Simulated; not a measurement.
# CdRe3: one candidate structure, part 4 of 4

Aim: relax CdRe3 from this start, A15 type (Pm-3n, No. 223), and see where it ends.

DFT PBE, scalar-relativistic, plane waves, PAW.

### 5 The same system, input altered

File input.yaml:

```yaml
crystal:
  lattice:
    - [5.0294818048, 0.0, 0.0]
    - [0.0, 5.0294818048, 0.0]
    - [0.0, 0.0, 5.0294818048]
  atoms:
    - { symbol: Cd, position: [0.0, 0.0, 0.0] }
    - { symbol: Cd, position: [0.5, 0.5, 0.5] }
    - { symbol: Re, position: [0.0, 0.5, 0.25] }
    - { symbol: Re, position: [0.0, 0.5, 0.75] }
    - { symbol: Re, position: [0.25, 0.0, 0.5] }
    - { symbol: Re, position: [0.75, 0.0, 0.5] }
    - { symbol: Re, position: [0.5, 0.75, 0.0] }
    - { symbol: Re, position: [0.5, 0.25, 0.0] }
basis:
  ecutwfc: 420
kpoints:
  mp_grid: { grid: [8, 8, 8] }
hamiltonian:
  xc: pbe
scf:
  occupations: { method: fixed }
  max_iter: 60
output:
  forces: true
  eigenvalues: true
  stress: true
```

The run is started by

```
dft run input.yaml --threads 1 --pin off --max-ram 2560MiB --backend cpu --events-out ev --progress --plain --runs-dir out
```

Standard output, shortened:

```text
Warning: RAYON_NUM_THREADS=1 ignored (pool sized by the plan → 1); use --threads N
[...]
Pseudopotentials: kind: paw
Pseudopotential: Cd, paw, valence charge 20, recommended cutoff 420 eV (normal), Cd.paw
Pseudopotential: Re, paw, valence charge 15, recommended cutoff 420 eV (normal), Re.paw
Functional definition: PBE
[...]
Crystal: 8 atoms, lattice volume = 127.224 Å³
Basis set: ecut = 420 eV, 2517 PW (Γ), exchange–correlation on 72×72×72 points (8 copies of the dense FFT grid, shifted against one another)
[...]
WARN: a fill by count may have filled part of one level: at k-index 31 the highest filled band, 21.667773 eV, and the lowest empty band, 21.667773 eV, stand 0.000e0 eV apart, within the solve's uncertainty, 3.162e-4 eV. If they are one level, whatever splits it, however little, can move [...]
  atom   2  Cd     0.00000000    -0.00000000     0.00000000
  atom   3  Re     0.00000000    -0.00000000     0.00000000
  atom   4  Re     0.00000000     0.00000000    -0.00000000
  atom   5  Re    -0.00000000     0.00000000     0.00000000
  atom   6  Re    -0.00000000    -0.00000000     0.00000000
  atom   7  Re    -0.00000000     0.00000000     0.00000000
  atom   8  Re     0.00000000    -0.00000000     0.00000000
[...]
--- Stress (GPa, compression-positive) ---
        0.563072       0.000000      -0.000000
        0.000000       0.563072       0.000000
        0.000000       0.000000       0.563072
  P = ⅓ Tr σ = 0.5631 GPa (5.631 kbar)
--- Band table (eV; the first three rows and the last of 35) ---
[...]
```

Wall time 9.5 s (1 thread of Intel Xeon 6975P-C (Granite Rapids), shared host); peak memory 0.57 GiB.

### 6 Checking the result

The program finished normally, with warnings (band overlap at count, metallic iterate, unresolved pair at count). Its log warns: «a fill by count may have filled part of one level: at k-index 31 the highest filled band, 21.667773 eV, and the lowest empty band, 21.667773 eV, stand 0.000e0 eV apart ...»

The suspect setting: scf.occupations.method is fixed; scf.occupations.width is missing. The risk: fixed occupations where they can't hold. It still converged here, which does not make the setting sound.

To undo it: set scf.occupations.method to gaussian and scf.occupations.width to 0.1.

```csv
run,ending,energy change,pressure (GPa),gap (eV),force (eV/Å),cycles,time
step 4,converged,0,0.0,0.00,0.00,-,47 s
altered,converged,+87.3 meV/atom (σ→0),0.6,0.00,0.00,6,9.5 s
```

Changing the smearing moves the energy by +87.3 meV/atom (σ→0 values), and the pressure goes from 0.0 to 0.6 GPa.

### 7 What came out

What follows sums up all 4 parts.

Formation energies count from the elements, computed with the same settings in runs not shown here.

Rows marked E are candidates relaxed earlier by the same steps.

```
candidate                              start  space group at the end  atoms  volume (Å³/atom)  energy above the lowest (meV/atom)  gap on the mesh (eV)  formation energy (eV/atom)
        A          A15 type (Pm-3n, No. 223)                   Pm-3n      8             15.90                                 0.0                  0.00                      +0.688
       E1  BiF3 (D0_3) type (Fm-3m, No. 225)                   Fm-3m      4             15.89                                 1.2                  0.00                      +0.689
```

In words: A and E1 end within 1.2 meV/atom of each other, too close to rank at this accuracy. Other structures, not tried here, may lie lower. The lowest formation energy here, +0.69 eV/atom, is positive, so the elements lie lower than the structures tried; another structure of the compound can lie lower. Spin-orbit coupling is left out for Re.
